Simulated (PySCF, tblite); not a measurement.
**C₃H₈F₂SeSi₂: geometry, infrared bands and NMR shifts**

Wanted: the infrared bands and NMR shifts of C₃H₈F₂SeSi₂ (`F[C@@H]1[Se][C@H](C[SiH3])[Si@H]1F`), by calculation.

Computed with tblite 0.8.0 and PySCF 2.14.0, with density-fitted response routines of our own, on a single molecule in the gas phase. Atoms count from 0, in the outputs and in this text.

### 1 Starting geometry

16 atoms, charge 0, multiplicity 1; geometry from: force field or distance geometry start.

Bonds of the start (Å): F0–C1 1.41, C1–Se2 1.94, Se2–C3 1.94, C3–C4 1.52, C4–Si5 1.87, C3–Si6 1.86, Si6–F7 1.68, Si6–C1 1.86, C1–H8 1.10, C3–H9 1.10, C4–H10 1.10, C4–H11 1.11, Si5–H12 1.46, Si5–H13 1.49, Si5–H14 1.48, Si6–H15 1.48.

### 2 Geometry optimisation with GFN2-xTB

The job: settings as JSON, then the geometry in Å.

```
{"job": {"kind": "relax", "xc": "GFN2-xTB", "basis": "xTB"}, "charge": 0, "multiplicity": 1}
F     -1.670000    -1.149300     1.660200
C     -2.208400    -0.804100     0.408400
Se    -1.333000    -1.912400    -0.922000
C     -0.018300    -0.482600    -0.876000
C      0.956300    -0.571000     0.288200
Si     2.190600     0.836100     0.244800
Si    -1.422800     0.656100    -0.432500
F     -2.233800     1.189300    -1.803200
H     -3.310800    -0.827300     0.391600
H      0.452600    -0.270100    -1.850500
H      0.425500    -0.456000     1.244600
H      1.515000    -1.530000     0.260100
H      1.863000     1.834600    -0.764100
H      3.562600     0.271700     0.089900
H      2.191300     1.501100     1.566600
H     -0.967600     1.722900     0.482400
```

Started as:

```console
> OMP_NUM_THREADS=1 python probes_run.py task.json out
```

One launch serves the whole session: the jobs run in the order shown.

Output:

```text
step      E/eV     max force
  0    -723.79369    2.674
  1    -724.00716    0.982
  2    -724.11103    0.792
  3    -724.17178    0.835
  4    -724.22728    0.576
  5    -724.25334    0.523
  6    -724.27965    0.401
  7    -724.30043    0.398
  8    -724.31732    0.355
  9    -724.33211    0.343
 10    -724.34621    0.277
 11    -724.35774    0.269
 12    -724.36803    0.240
 13    -724.37693    0.260
 14    -724.38515    0.261
 15    -724.39375    0.211
 16    -724.40118    0.242
 17    -724.40613    0.212
 18    -724.41007    0.190
 19    -724.41458    0.210
 20    -724.41982    0.214
 21    -724.42545    0.234
 22    -724.43059    0.266
 23    -724.43509    0.233
 24    -724.43960    0.179
 25    -724.44406    0.173
 26    -724.44791    0.145
 27    -724.45131    0.169
 28    -724.45446    0.126
 29    -724.45700    0.106
 30    -724.45875    0.081
 31    -724.45998    0.109
 32    -724.46108    0.107
 33    -724.46209    0.077
 34    -724.46297    0.068
 35    -724.46383    0.073
 36    -724.46476    0.103
 37    -724.46572    0.093
 38    -724.46655    0.089
 39    -724.46717    0.055
 40    -724.46766    0.054
 41    -724.46814    0.065
 42    -724.46870    0.077
 43    -724.46947    0.084
 44    -724.47049    0.088
 45    -724.47170    0.098
 46    -724.47314    0.102
 47    -724.47473    0.099
 48    -724.47625    0.085
 49    -724.47751    0.075
 50    -724.47846    0.072
 51    -724.47920    0.060
 52    -724.48005    0.077
 53    -724.48139    0.122
 54    -724.48326    0.136
 55    -724.48478    0.168
 56    -724.48559    0.159
 57    -724.48663    0.065
 58    -724.48687    0.034
 59    -724.48708    0.033
 60    -724.48727    0.041
 61    -724.48745    0.045
 62    -724.48760    0.036
 63    -724.48779    0.027
 64    -724.48799    0.033
 65    -724.48821    0.030
 66    -724.48839    0.030
 67    -724.48852    0.027
 68    -724.48864    0.032
 69    -724.48875    0.029
 70    -724.48887    0.031
 71    -724.48900    0.032
 72    -724.48912    0.025
 73    -724.48927    0.026
 74    -724.48942    0.027
 75    -724.48955    0.027
 76    -724.48967    0.026
 77    -724.48980    0.027
 78    -724.48997    0.028
 79    -724.49016    0.035
 80    -724.49037    0.034
 81    -724.49055    0.032
 82    -724.49075    0.035
 83    -724.49102    0.037
 84    -724.49134    0.043
 85    -724.49166    0.048
 86    -724.49195    0.049
 87    -724.49228    0.058
 88    -724.49281    0.071
 89    -724.49445    0.100
 90    -724.49593    0.117
 91    -724.49781    0.128
 92    -724.49930    0.161
 93    -724.49981    0.201
 94    -724.50244    0.158
 95    -724.50320    0.065
 96    -724.50445    0.045
 97    -724.50513    0.108
 98    -724.50573    0.054
 99    -724.50638    0.050
100    -724.50722    0.051
101    -724.50815    0.061
102    -724.50869    0.068
103    -724.50922    0.068
104    -724.50974    0.064
105    -724.51046    0.060
106    -724.51106    0.049
107    -724.51159    0.051
108    -724.51196    0.050
109    -724.51245    0.060
110    -724.51303    0.055
111    -724.51392    0.068
112    -724.51468    0.062
113    -724.51536    0.075
114    -724.51568    0.069
115    -724.51624    0.053
116    -724.51674    0.054
117    -724.51737    0.050
118    -724.51801    0.043
119    -724.51865    0.062
120    -724.51933    0.053
121    -724.51981    0.057
122    -724.52010    0.045
123    -724.52037    0.032
124    -724.52058    0.031
125    -724.52071    0.029
126    -724.52091    0.025
127    -724.52110    0.031
128    -724.52132    0.032
129    -724.52161    0.037
130    -724.52193    0.046
131    -724.52224    0.047
132    -724.52252    0.037
133    -724.52281    0.039
134    -724.52313    0.040
135    -724.52350    0.045
136    -724.52397    0.063
137    -724.52460    0.070
138    -724.52542    0.065
139    -724.52640    0.064
140    -724.52745    0.059
141    -724.52831    0.058
142    -724.52869    0.097
143    -724.52927    0.064
144    -724.52962    0.037
145    -724.52979    0.047
146    -724.53000    0.043
147    -724.53018    0.030
148    -724.53044    0.028
149    -724.53062    0.023
150    -724.53086    0.021
151    -724.53096    0.017
152    -724.53104    0.020
153    -724.53110    0.025
154    -724.53114    0.015
155    -724.53118    0.014
156    -724.53121    0.012
157    -724.53127    0.017
158    -724.53132    0.024
159    -724.53143    0.028
160    -724.53155    0.024
161    -724.53166    0.018
162    -724.53173    0.012
163    -724.53178    0.013
164    -724.53183    0.011
165    -724.53186    0.009
```

Step by step: (not every step is listed)

```
step  energy from step 0 (eV)  largest force (eV/Å)
   0                   0.0000                2.6744
   1                  -0.2135                0.9820
   2                  -0.3173                0.7921
   3                  -0.3781                0.8352
   4                  -0.4336                0.5760
   5                  -0.4597                0.5225
   6                  -0.4860                0.4014
   7                  -0.5067                0.3979
   8                  -0.5236                0.3546
  23                  -0.6414                0.2326
  38                  -0.6729                0.0894
  53                  -0.6877                0.1215
  68                  -0.6950                0.0320
  83                  -0.6973                0.0372
  98                  -0.7120                0.0544
 113                  -0.7217                0.0753
 128                  -0.7276                0.0324
 143                  -0.7356                0.0644
 158                  -0.7376                0.0241
 160                  -0.7379                0.0244
 161                  -0.7380                0.0177
 162                  -0.7380                0.0122
 163                  -0.7381                0.0130
 164                  -0.7381                0.0112
 165                  -0.7382                0.0090
```

Distances of close pairs at the start and the end, largest changes first:

| bond | before (Å) | after (Å) | change (Å) |
| --- | --- | --- | --- |
| Se2–C3 | 1.943 | 2.041 | +0.098 |
| Si6–F7 | 1.680 | 1.612 | -0.067 |
| C1–Si6 | 1.859 | 1.922 | +0.063 |
| C1–Se2 | 1.940 | 1.994 | +0.054 |
| C3–Si6 | 1.862 | 1.911 | +0.049 |
| C4–Si5 | 1.872 | 1.906 | +0.034 |
| F0–C1 | 1.406 | 1.372 | -0.034 |
| Si5–H13 | 1.492 | 1.462 | -0.030 |

The final coordinates are the input of the step that follows.

### 3 Harmonic vibrations with GFN2-xTB

The job: settings as JSON, then the geometry in Å.

```
{"job": {"kind": "ir", "xc": "GFN2-xTB", "basis": "xTB"}, "charge": 0, "multiplicity": 1}
F     -2.831717    -1.140468     1.563477
C     -2.549361    -0.823998     0.258534
Se    -1.239665    -2.099967    -0.537933
C     -0.024661    -0.462430    -0.627242
C      1.254322    -0.617232     0.166134
Si     2.388893     0.906656     0.010661
Si    -1.386941     0.692870     0.051889
F     -1.958387     1.660072    -1.104598
H     -3.497743    -0.852383    -0.283009
H      0.200412    -0.298577    -1.683708
H      1.017349    -0.804160     1.215254
H      1.796174    -1.497059    -0.190450
H      2.767314     1.075716    -1.393158
H      3.573956     0.676838     0.835542
H      1.661594     2.092385     0.471181
H     -1.179140     1.500681     1.236014
```

Output:

```text
mode    cm-1     km/mol
  1      20.1      0.36
  2      70.2      0.36
  3      91.3      0.63
  4     115.8      5.72
  5     132.3      6.58
  6     167.1     13.33
  7     200.3      0.98
  8     238.5      3.26
  9     268.3      0.49
 10     287.3     14.10
 11     324.6     15.52
 12     502.5     48.21
 13     513.1     29.10
 14     538.0     21.97
 15     583.1     13.85
 16     596.3     65.82
 17     604.8     94.77
 18     675.7    104.14
 19     690.6     29.61
 20     750.2      6.96
 21     767.1    122.21
 22     782.3    273.74
 23     788.3    332.17
 24     813.6    139.69
 25     825.8    218.64
 26     975.9    106.76
 27    1015.3     34.56
 28    1045.7     30.15
 29    1093.7     25.00
 30    1104.1     17.06
 31    1228.6     41.70
 32    1244.3     24.51
 33    1276.1     26.53
 34    1478.8      3.24
 35    2253.4    271.64
 36    2270.2    229.02
 37    2283.4    317.46
 38    2392.9    256.38
 39    2932.4     14.67
 40    2933.1     18.46
 41    2953.8     28.64
 42    2976.5     17.59
```

Which atoms move in the most intense modes:

```
cm⁻¹  km/mol                                   atoms
 782   273.7            H12 36 %, H14 33 %, H13 22 %
 788   332.2  H14 34 %, H12 31 %, Si5 15 %, H13 10 %
 814   139.7    H11 20 %, C4 16 %, H10 16 %, F7 13 %
 826   218.6                       F7 36 %, Si6 32 %
2253   271.6                                H14 96 %
2270   229.0                                H12 96 %
2283   317.5                                H13 96 %
2393   256.4                                H15 97 %
```

### 4 NMR shieldings: PBE0/pcSseg-1

Settings changed since step 3:

```diff
@@ -1,2 +1,2 @@
-{"job": {"kind": "ir", "xc": "GFN2-xTB", "basis": "xTB"}, "charge": 0, "multiplicity": 1}
+{"job": {"kind": "nmr", "xc": "PBE0", "basis": "pcSseg-1"}, "charge": 0, "multiplicity": 1}
 F     -2.831717    -1.140468     1.563477
```

With the program's defaults for keys left out, this is: GIAO PBE0/pcSseg-1 NMR shielding, non-relativistic, gas phase.

Output:

```text
coarse grid: 66072 points
cycle   1  E = -3298.1294027881  dE = -3.318e-01  |g| = 9.551e-01  |ddm| = 3.833e+00
cycle   2  E = -3298.0314237413  dE =  9.798e-02  |g| = 1.145e+00  |ddm| = 1.216e+00
cycle   3  E = -3298.2176149412  dE = -1.862e-01  |g| = 2.113e-01  |ddm| = 8.696e-01
cycle   4  E = -3298.2242474186  dE = -6.632e-03  |g| = 4.297e-02  |ddm| = 1.580e-01
cycle   5  E = -3298.2244971717  dE = -2.498e-04  |g| = 1.367e-02  |ddm| = 4.096e-02
cycle   6  E = -3298.2245448015  dE = -4.763e-05  |g| = 3.236e-03  |ddm| = 1.687e-02
cycle   7  E = -3298.2245477244  dE = -2.923e-06  |g| = 1.299e-03  |ddm| = 5.464e-03
final grid: 136736 points
cycle   8  E = -3298.2244885056  dE =  3.147e-07  |g| = 1.836e-03  |ddm| = 3.713e-03
cycle   9  E = -3298.2244875088  dE =  9.968e-07  |g| = 2.750e-03  |ddm| = 4.791e-03
cycle  10  E = -3298.2244892858  dE = -1.777e-06  |g| = 2.421e-04  |ddm| = 2.878e-03
cycle  11  E = -3298.2244893008  dE = -1.499e-08  |g| = 2.147e-05  |ddm| = 2.313e-04
cycle  12  E = -3298.2244893009  dE = -9.823e-11  |g| = 4.908e-06  |ddm| = 2.459e-05
converged SCF energy = -3298.2244893009

GIAO shielding tensors (ppm)
atom      isotropic    diamagn.    paramagn.     s11        s22        s33       span
  0 F      381.480     472.090     -90.610    314.259    349.125    481.057    166.798
  1 C       80.232     251.441    -171.209     26.461     81.447    132.789    106.328
  2 Se    1219.111    2999.091   -1779.980    603.229   1302.737   1751.368   1148.139
  3 C      140.809     253.176    -112.366    103.162    149.341    169.926     66.765
  4 C      168.611     249.449     -80.838    151.543    164.707    189.583     38.040
  5 Si     427.304     879.111    -451.807    401.030    415.455    465.426     64.396
  6 Si     322.115     876.113    -553.998    295.006    330.880    340.458     45.452
  7 F      347.765     467.265    -119.500    308.965    347.497    386.834     77.869
  8 H       24.911      28.806      -3.895     19.241     27.040     28.451      9.210
  9 H       28.091      32.469      -4.378     22.479     29.131     32.663     10.184
 10 H       30.058      31.022      -0.964     25.522     30.710     33.943      8.422
 11 H       30.092      30.251      -0.158     24.480     29.841     35.956     11.476
 12 H       27.994      28.697      -0.704     24.492     26.148     33.342      8.850
 13 H       27.767      28.026      -0.260     24.094     25.294     33.912      9.817
 14 H       27.953      28.823      -0.869     24.231     27.471     32.158      7.926
 15 H       26.025      28.506      -2.481     23.212     24.241     30.622      7.410
```

Wall time 48 s (1 thread of Arm Neoverse V1, shared host); peak memory 1.1 GiB.

The references, computed at this level on geometries of the same kind, shield at (ppm): ¹H TMS 31.72, ¹³C TMS 186.9, ²⁹Si TMS 349.2, ¹⁹F CFCl3 170.9, ⁷⁷Se Me2Se 1758. Their shielding less the atom's gives the shift. The references are single molecules in the gas phase, so shifts against H2O, NH3, PH3, H3PO4 or CFCl3 are not on the usual liquid scales and can be off by tens of ppm. Atoms listed in one row are averaged.

| atoms | environment | σ (ppm) | δ (ppm) |
| --- | --- | --- | --- |
| C1 | sp3 CH bonded to F and Se and Si | 80.2 | 106.7 |
| C3 | sp3 CH bonded to Se and Si | 140.8 | 46.1 |
| C4 | sp3 CH2 bonded to Si | 168.6 | 18.3 |
| H8 | hydrogen on an sp3 CH bonded to F and Se and Si | 24.91 | 6.81 |
| H15 | hydrogen on a silicon bonded to 2 C, F, in a 4-membered ring | 26.03 | 5.69 |
| H12, H13, H14 | hydrogen on a silicon bonded to C | 27.90 | 3.81 |
| H9 | hydrogen on an sp3 CH bonded to Se and Si | 28.09 | 3.63 |
| H10 | hydrogen on an sp3 CH2 bonded to Si | 30.06 | 1.66 |
| H11 | hydrogen on an sp3 CH2 bonded to Si | 30.09 | 1.62 |
| F7 | fluorine bonded to Si | 347.8 | -176.8 |
| F0 | fluorine on an sp3 carbon | 381.5 | -210.5 |
| Se2 | selenium bonded to 2 C, in a 4-membered ring | 1219 | 539 |
| Si6 | silicon bonded to 2 C, F, H, in a 4-membered ring | 322.1 | 27.0 |
| Si5 | silicon bonded to C, 3 H | 427.3 | -78.1 |

The run also stored atomic charges by several schemes (e):

```csv
atoms,Mulliken,IAO,Hirshfeld,ESP fit
F0,-0.31,-0.31,-0.13,-0.18
C1,-0.13,-0.22,-0.05,-0.01
Se2,-0.05,0.10,0.03,-0.12
C3,-0.63,-0.48,-0.13,-0.24
C4,-0.42,-0.52,-0.17,-0.18
Si5,0.49,0.60,0.32,0.37
Si6,1.12,1.21,0.44,0.44
F7,-0.41,-0.52,-0.20,-0.27
```

Mayer bond orders: F0–C1 0.85, C1–Se2 1.03, Se2–C3 1.01, C3–C4 0.98, C4–Si5 0.90, C3–Si6 0.83, Si6–F7 0.95, Si6–C1 0.79.

Ring of atoms C1, Se2, C3, Si6: NICS(0) -5.4, NICS(1) -2.0, NICS(1)zz 4.3 ppm (means of both faces; NICS(1) differs between them: -3.2 and -0.8).

### 5 Summary of results

| quantity | value |
| --- | --- |
| strongest single infrared mode (GFN2-xTB) | 788 cm⁻¹, 332 km/mol |
| zero-point energy (GFN2-xTB) | 61.2 kcal/mol |
| ¹³C shifts against TMS (PBE0/pcSseg-1) | 106.7, 46.1, 18.3 ppm |
| ¹H shifts against TMS (PBE0/pcSseg-1, means over atoms taken as alike) | 6.81, 5.69, 3.81, 3.63, 1.66, 1.62 ppm |
| ¹⁹F shifts against CFCl3 (PBE0/pcSseg-1) | -176.8, -210.5 ppm |
| ⁷⁷Se shifts against Me2Se (PBE0/pcSseg-1) | 539 ppm |
| ²⁹Si shifts against TMS (PBE0/pcSseg-1) | 27.0, -78.1 ppm |

In words: The optimisation took 165 steps and gained 0.738 eV; among the close pairs (by a distance rule), Se2–C3 changed most, from 1.943 to 2.041 Å. All 42 modes are real, so the xTB geometry is a minimum. The strongest single mode, at 788 cm⁻¹, is carried by H14, H12, Si5, H13. GFN2-xTB is a fitted tight-binding method: band positions and strengths are rough. Its intensities can rank the bands wrongly. The most deshielded hydrogen is H8 (hydrogen on an sp3 CH bonded to F and Se and Si), at 6.81 ppm: its carbon carries F, an electronegative neighbour. At PBE0/pcSseg-1: Shielding is most anisotropic at Se2 (span 1148 ppm, paramagnetic term -1780 ppm). Spin-orbit coupling is left out, which matters for shieldings and couplings at and beside the heavy atoms.
